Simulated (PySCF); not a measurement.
# C₂H₉BO: NMR shifts, electronic excitations and K edges in gas and solvents, part 2 of 2

PySCF 2.14.0. Atoms count from 0. The steps go on from the part before.

### 5 TDDFT and polarisability: CAM-B3LYP/def2-SVPD

Job settings and geometry (Å):

```
{"job": {"kind": "uv", "xc": "CAM-B3LYP", "basis": "def2-SVPD", "dynamic": true, "nstates": 6, "ntriplets": 0}, "charge": 0, "multiplicity": 1}
B      1.235404    -0.690957     0.002875
O     -0.284824    -0.124903    -0.233106
C     -1.301252    -0.945817     0.323623
C     -0.440398     1.256461     0.057937
H      1.399329    -0.611170     1.216298
H      1.925295     0.071833    -0.651712
H      1.182005    -1.831105    -0.426067
H     -2.281868    -0.588655    -0.023658
H     -1.116267    -1.964426    -0.032927
H     -1.249417    -0.923284     1.424371
H     -0.323960     1.433689     1.139539
H     -1.433080     1.585552    -0.282300
H      0.346890     1.785921    -0.488879
```

Method: TDDFT CAM-B3LYP/def2-SVPD, vertical, gas phase, core orbitals frozen in the response.

What it wrote:

```text
coarse grid: 9928 points
cycle   1  E = -181.3666578568  dE =  1.888e-01  |g| = 3.489e-01  |ddm| = 4.707e+00
cycle   2  E = -181.3777415592  dE = -1.108e-02  |g| = 3.326e-01  |ddm| = 9.750e-01
cycle   3  E = -181.3977594085  dE = -2.002e-02  |g| = 6.877e-02  |ddm| = 4.179e-01
cycle   4  E = -181.3985749217  dE = -8.155e-04  |g| = 1.938e-02  |ddm| = 8.465e-02
cycle   5  E = -181.3986649080  dE = -8.999e-05  |g| = 3.078e-03  |ddm| = 4.297e-02
cycle   6  E = -181.3986673509  dE = -2.443e-06  |g| = 7.576e-04  |ddm| = 6.843e-03
final grid: 93184 points
cycle   7  E = -181.4401915868  dE = -3.008e-05  |g| = 3.865e-03  |ddm| = 6.905e-02
cycle   8  E = -181.4401907111  dE =  8.757e-07  |g| = 4.660e-03  |ddm| = 9.611e-03
cycle   9  E = -181.4401944738  dE = -3.763e-06  |g| = 3.737e-04  |ddm| = 4.514e-03
cycle  10  E = -181.4401945018  dE = -2.797e-08  |g| = 1.554e-04  |ddm| = 6.754e-04
cycle  11  E = -181.4401945077  dE = -5.936e-09  |g| = 1.125e-05  |ddm| = 2.696e-04
cycle  12  E = -181.4401945077  dE = -3.945e-11  |g| = 2.917e-06  |ddm| = 3.768e-05
converged SCF energy = -181.4401945077

Static polarisability (au): isotropic 50.421, principal 45.953 52.611 52.701

Singlet excitations
state   eV       nm        f      main configurations
  1   7.5115    165.1   0.04712   H->L 0.69, H->L+3 0.12, H->L+2 0.10
  2   7.8179    158.6   0.03140   H-1->L 0.65, H-1->L+3 0.16, H-1->L+2 0.10
  3   8.0082    154.8   0.02837   H->L+2 0.71, H->L 0.19
  4   8.2995    149.4   0.02753   H-1->L+2 0.69, H-1->L 0.17
  5   8.6251    143.7   0.02131   H->L+3 0.72, H-2->L 0.14
  6   8.6844    142.8   0.00749   H->L+1 0.92
```

It took 20 s on 1 thread of AMD EPYC 7R43, shared host; peak memory 0.67 GiB.

The orbitals next to the gap, with their largest atomic shares:

```
orbital      eV                      atoms
 HOMO−3  -12.30   O1 30 %, B0 20 %, H4 9 %
 HOMO−2  -11.13  O1 42 %, C2 10 %, C3 10 %
 HOMO−1   -9.54  B0 42 %, H5 22 %, H6 22 %
   HOMO   -9.27  B0 37 %, H4 27 %, O1 15 %
   LUMO    0.98  C3 17 %, C2 17 %, B0 14 %
 LUMO+1    1.81  C2 17 %, C3 17 %, H7 10 %
 LUMO+2    1.93   B0 22 %, O1 15 %, C3 8 %
```

With each of the 6 states as a Gaussian band of 0.4 eV half-width at 1/e, the curve within the window shown has maxima at 159 nm (ε 3,500) L/(mol cm). Beyond the last state computed it falls off for lack of states. The curve at chosen wavelengths:

(nm, ε (L/mol/cm)): (138, 620), (140, 1046), (141, 1275), (143, 1715), (145, 2085), (146, 2242), (148, 2517), (149, 2644), (151, 2894), (153, 3133), (154, 3243), (156, 3421), (158, 3519), (159, 3528), (161, 3452), (163, 3241), (164, 3084), (166, 2682), (168, 2199), (169, 1945), (171, 1450), (172, 1221), (174, 825), (176, 522), (177, 406), (179, 234)

Ground-state properties from the same run:

```csv
property,computed
dipole moment (D),4.78
polarisability (Å³),7.47
HOMO–LUMO gap (eV),10.25
−ε(HOMO) (eV),9.27
C6 with itself (au),1097
```

### 6 Excited states and response: CAM-B3LYP/def2-SVPD in chloroform

Settings changed since step 5:

```diff
@@ -1,2 +1,2 @@
-{"job": {"kind": "uv", "xc": "CAM-B3LYP", "basis": "def2-SVPD", "dynamic": true, "nstates": 6, "ntriplets": 0}, "charge": 0, "multiplicity": 1}
+{"job": {"kind": "uv", "xc": "CAM-B3LYP", "basis": "def2-SVPD", "solvent": "chloroform", "nstates": 6, "ntriplets": 0}, "charge": 0, "multiplicity": 1}
 B      1.235404    -0.690957     0.002875
```

With the program's defaults for keys left out, this is: TDDFT CAM-B3LYP/def2-SVPD, vertical, IEF-PCM chloroform (non-equilibrium linear response), core orbitals frozen in the response.

What it wrote:

```text
coarse grid: 9928 points
cycle   1  E = -181.3787900057  dE =  1.770e-01  |g| = 3.335e-01  |ddm| = 4.713e+00
cycle   2  E = -181.3887265476  dE = -9.937e-03  |g| = 3.143e-01  |ddm| = 9.848e-01
cycle   3  E = -181.4062902846  dE = -1.756e-02  |g| = 6.445e-02  |ddm| = 3.900e-01
cycle   4  E = -181.4070080164  dE = -7.177e-04  |g| = 1.805e-02  |ddm| = 8.183e-02
cycle   5  E = -181.4070871303  dE = -7.911e-05  |g| = 2.998e-03  |ddm| = 3.874e-02
cycle   6  E = -181.4070894626  dE = -2.332e-06  |g| = 6.641e-04  |ddm| = 6.801e-03
final grid: 93184 points
cycle   7  E = -181.4485696983  dE = -3.013e-05  |g| = 3.939e-03  |ddm| = 6.959e-02
cycle   8  E = -181.4485689323  dE =  7.659e-07  |g| = 4.672e-03  |ddm| = 9.847e-03
cycle   9  E = -181.4485727200  dE = -3.788e-06  |g| = 3.878e-04  |ddm| = 4.610e-03
cycle  10  E = -181.4485727502  dE = -3.021e-08  |g| = 1.543e-04  |ddm| = 7.024e-04
cycle  11  E = -181.4485727560  dE = -5.853e-09  |g| = 9.681e-06  |ddm| = 2.838e-04
cycle  12  E = -181.4485727561  dE = -3.706e-11  |g| = 2.903e-06  |ddm| = 3.263e-05
converged SCF energy = -181.4485727561

Static polarisability (au): isotropic 60.665, principal 56.722 62.004 63.271

Singlet excitations
state   eV       nm        f      main configurations
  1   7.8417    158.1   0.07988   H->L 0.56, H->L+3 0.20, H->L+1 0.15
  2   8.1124    152.8   0.06275   H->L+1 0.56, H->L 0.33
  3   8.1778    151.6   0.05599   H-1->L 0.57, H-1->L+3 0.24, H-1->L+1 0.10
  4   8.3942    147.7   0.05101   H-1->L+1 0.62, H-1->L 0.28
  5   8.9030    139.3   0.00532   H-2->L 0.44, H->L+3 0.22, H-2->L+1 0.11
  6   9.0424    137.1   0.00087   H->L+3 0.39, H-2->L+3 0.17, H-2->L+1 0.13
```

It took 17 s on 1 thread of AMD EPYC 7R43, shared host; peak memory 0.72 GiB.

Key values: HOMO -9.53 eV, LUMO 1.27 eV; lowest singlet 7.84 eV.

### 7 Excited states and response: CAM-B3LYP/def2-SVPD in water

Settings changed since step 6:

```diff
@@ -1,2 +1,2 @@
-{"job": {"kind": "uv", "xc": "CAM-B3LYP", "basis": "def2-SVPD", "solvent": "chloroform", "nstates": 6, "ntriplets": 0}, "charge": 0, "multiplicity": 1}
+{"job": {"kind": "uv", "xc": "CAM-B3LYP", "basis": "def2-SVPD", "solvent": "water", "nstates": 6, "ntriplets": 0}, "charge": 0, "multiplicity": 1}
 B      1.235404    -0.690957     0.002875
```

Method: TDDFT CAM-B3LYP/def2-SVPD, vertical, IEF-PCM water (non-equilibrium linear response), core orbitals frozen in the response.

What it wrote:

```text
coarse grid: 9928 points
cycle   1  E = -181.3828150182  dE =  1.731e-01  |g| = 3.295e-01  |ddm| = 4.715e+00
cycle   2  E = -181.3926948264  dE = -9.880e-03  |g| = 3.090e-01  |ddm| = 9.936e-01
cycle   3  E = -181.4095861402  dE = -1.689e-02  |g| = 6.339e-02  |ddm| = 3.812e-01
cycle   4  E = -181.4102834170  dE = -6.973e-04  |g| = 1.771e-02  |ddm| = 8.209e-02
cycle   5  E = -181.4103604395  dE = -7.702e-05  |g| = 3.027e-03  |ddm| = 3.737e-02
cycle   6  E = -181.4103628511  dE = -2.412e-06  |g| = 6.504e-04  |ddm| = 6.891e-03
final grid: 93184 points
cycle   7  E = -181.4518263011  dE = -3.012e-05  |g| = 3.966e-03  |ddm| = 6.979e-02
cycle   8  E = -181.4518255718  dE =  7.292e-07  |g| = 4.678e-03  |ddm| = 9.933e-03
cycle   9  E = -181.4518293706  dE = -3.799e-06  |g| = 3.929e-04  |ddm| = 4.647e-03
cycle  10  E = -181.4518294017  dE = -3.110e-08  |g| = 1.534e-04  |ddm| = 7.221e-04
cycle  11  E = -181.4518294076  dE = -5.828e-09  |g| = 9.341e-06  |ddm| = 2.895e-04
cycle  12  E = -181.4518294076  dE = -4.150e-11  |g| = 3.023e-06  |ddm| = 3.250e-05
converged SCF energy = -181.4518294076

Static polarisability (au): isotropic 65.996, principal 62.985 66.436 68.566

Singlet excitations
state   eV       nm        f      main configurations
  1   7.9463    156.0   0.07275   H->L 0.41, H->L+1 0.35, H->L+3 0.17
  2   8.1087    152.9   0.06724   H->L 0.52, H->L+1 0.39
  3   8.2989    149.4   0.05543   H-1->L 0.48, H-1->L+1 0.24, H-1->L+3 0.20
  4   8.4020    147.6   0.04812   H-1->L+1 0.49, H-1->L 0.43
  5   8.9737    138.2   0.00528   H-2->L 0.39, H-2->L+1 0.32
  6   9.1475    135.5   0.00224   H->L+3 0.53, H-2->L+3 0.14, H->L+1 0.09
```

It took 16 s on 1 thread of AMD EPYC 7R43, shared host; peak memory 0.75 GiB.

In short: HOMO -9.63 eV, LUMO 1.28 eV; lowest singlet 7.95 eV.

### 8 Core excitations: BHandHLYP/aug-pcX-1+pcseg-1

Settings changed since step 7:

```diff
@@ -1,2 +1,2 @@
-{"job": {"kind": "uv", "xc": "CAM-B3LYP", "basis": "def2-SVPD", "solvent": "water", "nstates": 6, "ntriplets": 0}, "charge": 0, "multiplicity": 1}
+{"job": {"kind": "xas", "xc": "BHandHLYP", "basis": {"default": "aug-pcX-1", "H": "pcseg-1"}}, "charge": 0, "multiplicity": 1}
 B      1.235404    -0.690957     0.002875
```

Method: core-valence-separated TDA BHandHLYP/aug-pcX-1 H:pcseg-1, K edges, non-relativistic, gas phase.

What it wrote:

```text
coarse grid: 9928 points
cycle   1  E = -181.4651315202  dE =  1.894e-01  |g| = 3.547e-01  |ddm| = 3.130e+00
cycle   2  E = -181.4829762402  dE = -1.784e-02  |g| = 2.746e-01  |ddm| = 5.500e-01
cycle   3  E = -181.4963927575  dE = -1.342e-02  |g| = 7.372e-02  |ddm| = 2.180e-01
cycle   4  E = -181.4972030954  dE = -8.103e-04  |g| = 2.163e-02  |ddm| = 5.445e-02
cycle   5  E = -181.4973053396  dE = -1.022e-04  |g| = 2.696e-03  |ddm| = 1.700e-02
cycle   6  E = -181.4973069451  dE = -1.605e-06  |g| = 6.666e-04  |ddm| = 3.255e-03
final grid: 93184 points
cycle   7  E = -181.5280923770  dE = -6.063e-05  |g| = 3.159e-03  |ddm| = 3.133e-02
cycle   8  E = -181.5280924595  dE = -8.258e-08  |g| = 2.917e-03  |ddm| = 4.170e-03
cycle   9  E = -181.5280938237  dE = -1.364e-06  |g| = 4.421e-04  |ddm| = 1.624e-03
cycle  10  E = -181.5280938516  dE = -2.795e-08  |g| = 1.710e-04  |ddm| = 3.931e-04
cycle  11  E = -181.5280938582  dE = -6.573e-09  |g| = 1.029e-05  |ddm| = 1.336e-04
cycle  12  E = -181.5280938582  dE = -4.314e-11  |g| = 3.470e-06  |ddm| = 2.317e-05
converged SCF energy = -181.5280938582

B K edge
   eV          f      from atoms
  188.599   0.05410   B0
  189.731   0.00066   B0
  190.139   0.00767   B0
  190.296   0.01053   B0
  190.368   0.00410   B0
  190.771   0.01367   B0
  190.819   0.00549   B0
  191.300   0.00567   B0

C K edge
   eV          f      from atoms
  286.572   0.06881   C3 C2
  286.578   0.03736   C2 C3
  287.341   0.00341   C2
  287.341   0.00385   C3
  288.008   0.01051   C2 C3
  288.011   0.06326   C3 C2
  288.206   0.01983   C3 C2
  288.210   0.05072   C2 C3
  288.950   0.00073   C2 C3
  288.951   0.00579   C3 C2
  289.468   0.00964   C3 C2
  289.469   0.00581   C2 C3

O K edge
   eV          f      from atoms
  534.796   0.01593   O1
  535.532   0.04369   O1
  535.787   0.00220   O1
  536.904   0.00099   O1
  537.048   0.00187   O1
  537.150   0.01998   O1
  537.154   0.00753   O1
  537.789   0.00829   O1
```

Run time: 11 s. Hardware: 1 thread of AMD EPYC 7R43, shared host; peak memory 0.68 GiB.

### 9 Side by side: NMR shifts

Shifts (ppm), means over like atoms, with basis size and wall time:

```csv
run,C2,H7,H4,B0,O1,functions,time
PBE0/pcSseg-1 in chloroform,68.6,3.53,2.79,0.2,12.5,113,11 s
PBE0/pcSseg-1 in water,69.0,3.59,2.69,-0.4,13.4,113,9.2 s
```

The continuum's effect on the ground state:

```csv
solvent,ε,polarisation energy (Eh),μ (D)
chloroform,4.71,-0.0098,5.72
water,78.36,-0.0142,6.02
```

### 10 Run by run: electronic excitations

Excitations and ground-state properties, with basis size and wall time:

| run | lowest singlet (eV) | brightest (eV) | f | gap (eV) | α (Å³) | μ (D) | functions | time |
| --- | --- | --- | --- | --- | --- | --- | --- | --- |
| CAM-B3LYP/def2-SVPD | 7.51 | 7.51 | 0.047 | 10.25 | 7.47 | 4.78 | 155 | 20 s |
| CAM-B3LYP/def2-SVPD in chloroform | 7.84 | 7.84 | 0.080 | 10.80 | 8.99 | 5.61 | 155 | 17 s |
| CAM-B3LYP/def2-SVPD in water | 7.95 | 7.95 | 0.073 | 10.91 | 9.78 | 5.96 | 155 | 16 s |

The continuum's effect on the ground state:

```
   solvent      ε  polarisation energy (Eh)  μ (D)
chloroform   4.71                   -0.0095   5.61
     water  78.36                   -0.0139   5.96
```

### 11 Results

The summary covers parts 1 to 2.

| quantity | value |
| --- | --- |
| point group | Cs |
| rotational constants (main isotopes) | 8.81, 7.93, 4.72 GHz |
| 13C shifts against TMS (PBE0/pcSseg-1, chloroform, means over atoms taken as alike) | 68.6 ppm |
| 1H shifts against TMS (PBE0/pcSseg-1, chloroform, means over atoms taken as alike) | 3.53, 2.79 ppm |
| 11B shifts against BF3·OEt2 (PBE0/pcSseg-1, chloroform) | 0.2 ppm |
| 17O shifts against H2O (PBE0/pcSseg-1, chloroform) | 12.5 ppm |
| lowest singlet (CAM-B3LYP/def2-SVPD) | 7.51 eV (165 nm), f = 0.047 |
| B K edge | first line 188.60 eV, strongest 188.60 eV (f = 0.054) |
| C K edge | first line 286.57 eV, strongest 286.57 eV (f = 0.069) |
| O K edge | first line 534.80 eV, strongest 535.53 eV (f = 0.044) |
| range of the shift of O1 | 12.5 to 13.4 ppm |
| range of the lowest singlet | 7.51 to 7.95 eV |

What this shows: The first singlet state (HOMO→LUMO 0.69, HOMO→LUMO+3 0.12) lies at 7.51 eV and is weak. At the B edge the strongest single line lifts a 1s electron of B0 into several orbitals, led by LUMO+4 (weight 0.33), and it is the first line. At the C edge the strongest single line lifts a 1s electron of C3 and C2 into several orbitals, led by LUMO+2 (weight 0.17), and it is the first line. At the O edge the strongest single line lifts a 1s electron of O1 into several orbitals, led by LUMO+1 (weight 0.40), 0.7 eV above the first line. Absolute edge energies from this method are off by several eV; spacings are better. The continuum holds electrostatics alone: no hydrogen bonds to the solvent, and the gas-phase geometry is kept. The lowest singlet runs from 7.51 eV (CAM-B3LYP/def2-SVPD) to 7.95 eV (CAM-B3LYP/def2-SVPD in water), while the orbital gap spans 10.25 to 10.91 eV. The lowest state need not be the same one in every run.
